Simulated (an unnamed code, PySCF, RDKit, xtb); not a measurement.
# C2H8OS2Si2: which of the isomers drawn lies lowest?, part 2 of 3

A sample of isomers of C2H8OS2Si2 is drawn. Aim: find which of them has the lowest free energy at 298.15 K, then its properties. The sample is small against all isomers, and the most stable one of this formula need not be in it.

xtb, the unnamed code and PySCF; isolated molecules. The steps go on from the part before.

## (6) The relaxed candidates

| label | spin | r2SCAN-D4/def2-SVP (kcal/mol) | B3LYP/def2-SVP, relaxed (kcal/mol) | time | note |
| --- | --- | --- | --- | --- | --- |
| c803b | singlet | 0.0 | 0.0 | 85 s |  |
| c844b | singlet | 43.9 | 43.3 | 37 s |  |
| c803bt | triplet | 114.5 | 62.9 | 9.1 min | rearranged to [CH2]CS[Si@@H]([S])O[SiH3] |

c803b: Bond lengths: C1–C2 1.522 Å, C1–S4 1.852 Å, C2–S5 1.851 Å, O3–Si6 1.670 Å, O3–Si7 1.655 Å, S4–Si7 2.157 Å, S5–Si7 2.163 Å, Si6–H8 1.489 Å, Si6–H9 1.492 Å, Si6–H10 1.488 Å, Si7–H11 1.480 Å, C1–H12 1.100 Å, C1–H13 1.101 Å, C2–H14 1.100 Å, C2–H15 1.102 Å. Some angles: C1–C2–S5 112.2°, C2–C1–S4 111.5°, C1–S4–Si7 95.4°, C2–S5–Si7 96.5°, Si6–O3–Si7 145.3°, O3–Si7–S4 115.8°, O3–Si7–S5 110.3°, S4–Si7–S5 100.7°, C1–C2–H14 110.8°, C1–C2–H15 110.6°.

c844b: Bond lengths: C1–C2 1.525 Å, C1–O3 1.388 Å, C2–S4 1.839 Å, C1–S5 1.897 Å, O3–Si6 1.685 Å, S4–Si7 2.170 Å, S5–Si7 2.156 Å, Si6–H8 1.484 Å, Si6–H9 1.489 Å, Si6–H10 1.493 Å, C1–H11 1.105 Å, C2–H12 1.101 Å, C2–H13 1.100 Å, Si7–H14 1.490 Å, Si7–H15 1.490 Å. Some angles: C1–C2–S4 112.1°, C2–C1–O3 109.0°, C2–C1–S5 109.9°, O3–C1–S5 109.8°, C1–O3–Si6 127.2°, C2–S4–Si7 95.6°, C1–S5–Si7 96.0°, S4–Si7–S5 100.9°, C1–C2–H12 109.0°, C1–C2–H13 109.4°.

c803bt: Bond lengths: C1–C2 1.466 Å, C2–S5 1.918 Å, O3–Si6 1.672 Å, O3–Si7 1.649 Å, S4–Si7 2.088 Å, S5–Si7 2.184 Å, Si6–H8 1.490 Å, Si6–H9 1.489 Å, Si6–H10 1.487 Å, Si7–H11 1.485 Å, C1–H12 1.093 Å, C1–H13 1.093 Å, C2–H14 1.099 Å, C2–H15 1.099 Å. Some angles: C1–C2–S5 112.2°, C2–S5–Si7 101.2°, Si6–O3–Si7 146.3°, O3–Si7–S4 116.9°, O3–Si7–S5 109.8°, S4–Si7–S5 95.2°, C1–C2–H14 113.5°, C1–C2–H15 113.1°, S5–C2–H14 106.3°, S5–C2–H15 101.8°.

## (7) Vibrations and thermal terms

The lowest few in one piece go on as finalists. In this search the thermal terms come from GFN2-xTB at its own nearest minimum. The first, c803b:

The input, start.xyz:

```xyz
15
c803b
C      1.579317     1.251709    -0.018366
C      0.959709     2.171384    -1.061317
O     -1.385843    -1.358041    -0.704587
S      1.732879    -0.482842    -0.648559
S     -0.694606     1.567185    -1.631704
Si    -2.309776    -1.377968     0.685805
Si    -0.223678    -0.542318    -1.554163
H     -3.616420    -0.709705     0.433010
H     -1.604981    -0.677265     1.798433
H     -2.542649    -2.797292     1.065272
H     -0.152288    -1.224973    -2.865641
H      0.990429     1.252236     0.911164
H      2.604257     1.575366     0.221111
H      1.620565     2.273282    -1.934992
H      0.784154     3.173231    -0.638159
```

Command:

```sh
$ xtb start.xyz --gfn 2 --ohess tight
```

The program printed, cut to the lines that bear on the results:

```text
[...]
         ::                     SUMMARY                     ::
         :::::::::::::::::::::::::::::::::::::::::::::::::::::
         :: total energy             -22.541779433186 Eh    ::
         :: gradient norm              0.000147594070 Eh/a0 ::
         :: HOMO-LUMO gap              3.998144792834 eV    ::
         ::.................................................::
         :: SCC energy               -22.723053077331 Eh    ::
         :: -> isotropic ES            0.062510516723 Eh    ::
         :: -> anisotropic ES         -0.000788633946 Eh    ::
         :: -> anisotropic XC          0.005039817429 Eh    ::
         :: -> dispersion             -0.014627093696 Eh    ::
         :: repulsion energy           0.181273644145 Eh    ::
         :: add. restraining           0.000000000000 Eh    ::
         :: total charge              -0.000000000000 e     ::
         :::::::::::::::::::::::::::::::::::::::::::::::::::::
[...]
          | TOTAL ENERGY              -22.541779433219 Eh   |
          | TOTAL ENTHALPY            -22.434509699292 Eh   |
          | TOTAL FREE ENERGY         -22.483021552054 Eh   |
          | GRADIENT NORM               0.000147567891 Eh/α |
[...]
```

## (8) Thermal terms of the finalists

As xtb prints them, at 298.15 K, with its own treatment of low modes:

| label | SMILES | spin | lowest mode (cm⁻¹) | zero-point (kcal/mol) | G − E (kcal/mol) |
| --- | --- | --- | --- | --- | --- |
| c803b | [SiH3]O[SiH]1SCCS1 | singlet | 26 | 60.1 | 36.9 |
| c844b | [SiH3]O[C@@H]1CS[SiH2]S1 | singlet | 44 | 58.5 | 35.9 |
| c803bt | [CH2]CS[Si@@H]([S])O[SiH3] | triplet | 19 | 56.8 | 31.9 |

## (9) Energies at the top level

Each finalist gets a single point at CCSD(T)/def2-SVP + MP2/def2-TZVPP - MP2/def2-SVP.

c803b, CCSD(T)/def2-SVP:

The input, input.yaml:

```yaml
crystal:
  periodic: [false, false, false]
  atoms:
    - {symbol: C, position_ang: [1.579317, 1.251709, -0.018366]}
    - {symbol: C, position_ang: [0.959709, 2.171384, -1.061317]}
    - {symbol: O, position_ang: [-1.385843, -1.358041, -0.704587]}
    - {symbol: S, position_ang: [1.732879, -0.482842, -0.648559]}
    - {symbol: S, position_ang: [-0.694606, 1.567185, -1.631704]}
    - {symbol: Si, position_ang: [-2.309776, -1.377968, 0.685805]}
    - {symbol: Si, position_ang: [-0.223678, -0.542318, -1.554163]}
    - {symbol: H, position_ang: [-3.616420, -0.709705, 0.433010]}
    - {symbol: H, position_ang: [-1.604981, -0.677265, 1.798433]}
    - {symbol: H, position_ang: [-2.542649, -2.797292, 1.065272]}
    - {symbol: H, position_ang: [-0.152288, -1.224973, -2.865641]}
    - {symbol: H, position_ang: [0.990429, 1.252236, 0.911164]}
    - {symbol: H, position_ang: [2.604257, 1.575366, 0.221111]}
    - {symbol: H, position_ang: [1.620565, 2.273282, -1.934992]}
    - {symbol: H, position_ang: [0.784154, 3.173231, -0.638159]}
basis:
  gaussian:
    orbitals: def2-SVP
correlation:
  method: ccsd_t
  frozen_orbitals: {O: 1, H: 0, Si: 5, S: 5, C: 1}
```

Command:

```sh
$ dft run input.yaml --threads 4 --pin off --max-ram 7830MiB --events-out events.jsonl --progress --plain --runs-dir runs
```

The program printed, cut to the lines that bear on the results:

```text
Warning: RAYON_NUM_THREADS=4 ignored (pool sized by the plan → 4); use --threads N
Functional definition: HF
  name "HF"
[...]
1483 factors; integrals over basis functions are off by at most 1.1e-3 eV
[...]
mean field -41572.92275536 eV, -1527.7767321204 hartree, gradient 1.6e-6 eV, S^2 0.000000; 0 other end points of the search recorded, 0 dependent functions left out
23 core orbitals not correlated: weight in the atoms' cores, before any rotation towards them, 1.000 or more for the frozen orbitals, at most 0.000 for the correlated occupied ones
reference -41572.92275536 eV, -1527.7767321204 hartree; 21, 21 occupied and 110, 110 virtual orbitals, 1483 factors
second order -24.76316608 eV of doubles, -0.00000000 eV of singles
cycle   1  -25.98144797 eV  change    -1.2e0 eV  update   1.2e-1
[...]
cycle   9  -26.87328733 eV  change   -1.4e-5 eV  update   2.3e-5
perturbative correction -0.84207180 eV, -0.0309455680 hartree
Total energy: -41600.63811449 eV, -1528.7952527824 hartree
```

It took 32 s on 4 threads of Arm Neoverse V1, shared host; peak memory 1.2 GiB.

## (10) c803b at MP2/def2-TZVPP

input.yaml, as its differences from that of step 9:

```diff
@@ -19,6 +19,3 @@
 basis:
-  gaussian:
-    orbitals: def2-SVP
-correlation:
-  method: ccsd_t
-  frozen_orbitals: {O: 1, H: 0, Si: 5, S: 5, C: 1}
+  gaussian: {orbitals: def2-TZVPP}
+correlation: {method: mp2, frozen_orbitals: {O: 1, H: 0, Si: 5, S: 5, C: 1}}
```

Command:

```sh
$ dft run input.yaml --threads 4 --pin off --max-ram 7830MiB --events-out events.jsonl --progress --plain --runs-dir runs
```

The program printed, cut to the lines that bear on the results:

```text
Warning: RAYON_NUM_THREADS=4 ignored (pool sized by the plan → 4); use --threads N
Functional definition: HF
  name "HF"
[...]
2169 factors; integrals over basis functions are off by at most 1.0e-3 eV
[...]
mean field -41591.29418552 eV, -1528.4518697260 hartree, gradient 1.2e-6 eV, S^2 0.000000; 0 other end points of the search recorded, 0 dependent functions left out
23 core orbitals not correlated: weight in the atoms' cores, before any rotation towards them, 1.000 or more for the frozen orbitals, at most 0.000 for the correlated occupied ones
reference -41591.29418552 eV, -1528.4518697260 hartree; 21, 21 occupied and 329, 329 virtual orbitals, 2169 factors
second order -31.64340622 eV of doubles, -0.00000000 eV of singles
Total energy: -41622.93759174 eV, -1529.6147434561 hartree
```

Run time: 14 s. Hardware: 4 threads of Arm Neoverse V1, shared host; peak memory 1.4 GiB.

## (11) c844b at CCSD(T)/def2-SVP

The input, input.yaml:

```yaml
basis:
  gaussian: {orbitals: def2-SVP}
crystal:
  periodic: [false, false, false]
  atoms:
    - {symbol: C, position_ang: [-0.325446, 0.524199, 2.048479]}
    - {symbol: C, position_ang: [-0.061367, -0.945477, 2.359196]}
    - {symbol: O, position_ang: [-1.692126, 0.759304, 2.099901]}
    - {symbol: S, position_ang: [1.733839, -1.344391, 2.343194]}
    - {symbol: S, position_ang: [0.562704, 1.622661, 3.314529]}
    - {symbol: Si, position_ang: [-2.512357, 2.125305, 1.553117]}
    - {symbol: Si, position_ang: [2.353183, 0.427186, 3.431629]}
    - {symbol: H, position_ang: [-3.938443, 1.723503, 1.468790]}
    - {symbol: H, position_ang: [-2.351950, 3.265537, 2.496549]}
    - {symbol: H, position_ang: [-1.990298, 2.512346, 0.208799]}
    - {symbol: H, position_ang: [0.093720, 0.784752, 1.060153]}
    - {symbol: H, position_ang: [-0.524697, -1.566166, 1.576479]}
    - {symbol: H, position_ang: [-0.519251, -1.202072, 3.325748]}
    - {symbol: H, position_ang: [3.546389, 1.011597, 2.757620]}
    - {symbol: H, position_ang: [2.703076, 0.194195, 4.861536]}
correlation: {method: ccsd_t, frozen_orbitals: {O: 1, H: 0, Si: 5, S: 5, C: 1}}
```

Command:

```sh
$ dft run input.yaml --threads 4 --pin off --max-ram 7830MiB --events-out events.jsonl --progress --plain --runs-dir runs
```

The program printed, cut to the lines that bear on the results:

```text
Warning: RAYON_NUM_THREADS=4 ignored (pool sized by the plan → 4); use --threads N
Functional definition: HF
  name "HF"
[...]
1487 factors; integrals over basis functions are off by at most 1.2e-3 eV
[...]
mean field -41570.89615635 eV, -1527.7022559805 hartree, gradient 2.0e-6 eV, S^2 0.000000; 0 other end points of the search recorded, 0 dependent functions left out
23 core orbitals not correlated: weight in the atoms' cores, before any rotation towards them, 1.000 or more for the frozen orbitals, at most 0.000 for the correlated occupied ones
reference -41570.89615635 eV, -1527.7022559805 hartree; 21, 21 occupied and 110, 110 virtual orbitals, 1487 factors
second order -24.81678621 eV of doubles, -0.00000000 eV of singles
cycle   1  -26.05427232 eV  change    -1.2e0 eV  update   1.3e-1
[...]
cycle   9  -26.98012159 eV  change   -3.1e-5 eV  update   3.8e-5
perturbative correction -0.87594700 eV, -0.0321904585 hartree
Total energy: -41598.75222494 eV, -1528.7259476196 hartree
```

Run time: 32 s. Hardware: 4 threads of Arm Neoverse V1, shared host; peak memory 1.2 GiB.

## (12) The ranking

Energies in kcal/mol from c803b; G adds the thermal terms to the CCSD(T)/def2-SVP + MP2/def2-TZVPP - MP2/def2-SVP energy.

| label | SMILES | spin | B3LYP/def2-SVP | HF/def2-SVP | MP2/def2-SVP | CCSD(T)/def2-SVP + MP2/def2-TZVPP - MP2/def2-SVP | G | share at equilibrium | T1 |
| --- | --- | --- | --- | --- | --- | --- | --- | --- | --- |
| c803b | [SiH3]O[SiH]1SCCS1 | singlet | 0.0 | 0.0 | 0.0 | 0.0 | 0.0 | 100.0 % | 0.012 |
| c844b | [SiH3]O[C@@H]1CS[SiH2]S1 | singlet | 43.3 | 46.7 | 45.5 | 48.2 | 47.2 | < 0.1 % | 0.012 |
| c803bt | [CH2]CS[Si@@H]([S])O[SiH3] | triplet | 62.9 | 46.4 | 76.2 | 73.6 | 68.6 | < 0.1 % | 0.019 |

Lowest found: c803b, `[SiH3]O[SiH]1SCCS1`, a singlet. Bond lengths: C1–C2 1.522 Å, C1–S4 1.852 Å, C2–S5 1.851 Å, O3–Si6 1.670 Å, O3–Si7 1.655 Å, S4–Si7 2.157 Å, S5–Si7 2.163 Å, Si6–H8 1.489 Å, Si6–H9 1.492 Å, Si6–H10 1.488 Å, Si7–H11 1.480 Å, C1–H12 1.100 Å, C1–H13 1.101 Å, C2–H14 1.100 Å, C2–H15 1.102 Å. Some angles: C1–C2–S5 112.2°, C2–C1–S4 111.5°, C1–S4–Si7 95.4°, C2–S5–Si7 96.5°, Si6–O3–Si7 145.3°, O3–Si7–S4 115.8°, O3–Si7–S5 110.3°, S4–Si7–S5 100.7°, C1–C2–H14 110.8°, C1–C2–H15 110.6°.

```xyz
15

C     1.5793    1.2517   -0.0184
C     0.9597    2.1714   -1.0613
O    -1.3858   -1.3580   -0.7046
S     1.7329   -0.4828   -0.6486
S    -0.6946    1.5672   -1.6317
Si   -2.3098   -1.3780    0.6858
Si   -0.2237   -0.5423   -1.5542
H    -3.6164   -0.7097    0.4330
H    -1.6050   -0.6773    1.7984
H    -2.5426   -2.7973    1.0653
H    -0.1523   -1.2250   -2.8656
H     0.9904    1.2522    0.9112
H     2.6043    1.5754    0.2211
H     1.6206    2.2733   -1.9350
H     0.7842    3.1732   -0.6382
```

## (13) Density, orbitals and dipole (PBE0/def2-SVPD)

The input, input.yaml:

```yaml
crystal:
  periodic: [false, false, false]
  atoms:
    - symbol: C
      position_ang: [1.579317, 1.251709, -0.018366]
    - symbol: C
      position_ang: [0.959709, 2.171384, -1.061317]
    - symbol: O
      position_ang: [-1.385843, -1.358041, -0.704587]
    - symbol: S
      position_ang: [1.732879, -0.482842, -0.648559]
    - symbol: S
      position_ang: [-0.694606, 1.567185, -1.631704]
    - symbol: Si
      position_ang: [-2.309776, -1.377968, 0.685805]
    - symbol: Si
      position_ang: [-0.223678, -0.542318, -1.554163]
    - symbol: H
      position_ang: [-3.616420, -0.709705, 0.433010]
    - symbol: H
      position_ang: [-1.604981, -0.677265, 1.798433]
    - symbol: H
      position_ang: [-2.542649, -2.797292, 1.065272]
    - symbol: H
      position_ang: [-0.152288, -1.224973, -2.865641]
    - symbol: H
      position_ang: [0.990429, 1.252236, 0.911164]
    - symbol: H
      position_ang: [2.604257, 1.575366, 0.221111]
    - symbol: H
      position_ang: [1.620565, 2.273282, -1.934992]
    - symbol: H
      position_ang: [0.784154, 3.173231, -0.638159]
basis:
  gaussian:
    orbitals: def2-SVPD
hamiltonian:
  xc: pbe0
output: {forces: true, orbitals: {seedname: orbitals}}
```

Command:

```sh
$ dft run input.yaml --threads 4 --pin off --max-ram 7830MiB --events-out events.jsonl --progress --plain --runs-dir runs
```

The program printed, cut to the lines that bear on the results:

```text
Warning: RAYON_NUM_THREADS=4 ignored (pool sized by the plan → 4); use --threads N
Functional definition: PBE0
  name "PBE0"
[...]
2207 factors; integrals over basis functions are off by at most 1.1e-3 eV
[...]
mean field -41648.04386636 eV, -1530.5373820305 hartree, gradient 1.4e-5 eV, S^2 0.000000; 0 other end points of the search recorded, 0 dependent functions left out
[...]
Atom 10 at    -0.152288    -1.224973    -2.865641 Å, force     0.003857    -0.005226    -0.028869 eV/Å
Atom 11 at     0.990429     1.252236     0.911164 Å, force     0.014766    -0.025013    -0.061867 eV/Å
Atom 12 at     2.604257     1.575366     0.221111 Å, force    -0.057359    -0.016065    -0.046231 eV/Å
Atom 13 at     1.620565     2.273282    -1.934992 Å, force    -0.048998    -0.032664     0.038848 eV/Å
Atom 14 at     0.784154     3.173231    -0.638159 Å, force    -0.004530    -0.072272     0.001342 eV/Å
Dipole moment:     0.161556     0.310474     0.209595 e Å
```

It took 8.4 s on 4 threads of Arm Neoverse V1, shared host; peak memory 0.92 GiB.

## (14) Electronic excitations (TD-PBE0/def2-SVPD)

An in-house driver calls PySCF's response routines at TD-PBE0/def2-SVPD; it has no typed input.

The program printed:

```text
coarse grid: 14720 points
cycle   1  E = -1530.2693174427  dE =  5.652e-01  |g| = 7.020e-01  |ddm| = 5.323e+00
cycle   2  E = -1530.0683807604  dE =  2.009e-01  |g| = 1.228e+00  |ddm| = 2.099e+00
cycle   3  E = -1530.3653587747  dE = -2.970e-01  |g| = 1.066e-01  |ddm| = 1.304e+00
cycle   4  E = -1530.3680090633  dE = -2.650e-03  |g| = 4.299e-02  |ddm| = 2.789e-01
cycle   5  E = -1530.3685674024  dE = -5.583e-04  |g| = 9.795e-03  |ddm| = 1.050e-01
cycle   6  E = -1530.3685981869  dE = -3.078e-05  |g| = 2.441e-03  |ddm| = 2.674e-02
cycle   7  E = -1530.3685998717  dE = -1.685e-06  |g| = 7.568e-04  |ddm| = 5.818e-03
final grid: 123944 points
cycle   8  E = -1530.5374877882  dE = -1.745e-05  |g| = 8.464e-03  |ddm| = 8.239e-02
cycle   9  E = -1530.5374681951  dE =  1.959e-05  |g| = 1.250e-02  |ddm| = 2.536e-02
cycle  10  E = -1530.5375040884  dE = -3.589e-05  |g| = 1.248e-03  |ddm| = 1.581e-02
cycle  11  E = -1530.5375045098  dE = -4.214e-07  |g| = 2.149e-04  |ddm| = 2.422e-03
cycle  12  E = -1530.5375045208  dE = -1.107e-08  |g| = 8.982e-05  |ddm| = 5.138e-04
cycle  13  E = -1530.5375045228  dE = -1.986e-09  |g| = 2.275e-05  |ddm| = 1.803e-04
cycle  14  E = -1530.5375045229  dE = -1.182e-10  |g| = 6.681e-06  |ddm| = 4.870e-05
converged SCF energy = -1530.5375045229

Static polarisability (au): isotropic 116.687, principal 103.408 117.259 129.395

Singlet excitations
state   eV       nm        f      main configurations
  1   5.1691    239.9   0.00155   H->L 0.95
  2   5.5257    224.4   0.00164   H-1->L 0.90
  3   6.0860    203.7   0.01285   H->L+1 0.82
  4   6.2188    199.4   0.02016   H->L+2 0.80
  5   6.4404    192.5   0.01137   H-1->L+1 0.48, H-1->L+2 0.33
  6   6.5494    189.3   0.05273   H-1->L+1 0.38, H-1->L+2 0.26, H->L+3 0.17
  7   6.6850    185.5   0.00652   H->L+3 0.59, H-1->L+2 0.24
  8   6.7590    183.4   0.01225   H-2->L 0.57, H->L+4 0.19, H-1->L+2 0.09

Triplet excitations (Tamm-Dancoff, eV): 4.7862 5.0749 5.7817
```

The roots found:

| excited state | energy (eV) | strength |
| --- | --- | --- |
| 1 | 5.169 | 0.0015 |
| 2 | 5.526 | 0.0016 |
| 3 | 6.086 | 0.0129 |
| 4 | 6.219 | 0.0202 |
| 5 | 6.440 | 0.0114 |
| 6 | 6.549 | 0.0527 |
| 7 | 6.685 | 0.0065 |
| 8 | 6.759 | 0.0123 |

(Part 2 of 3 ends here.)
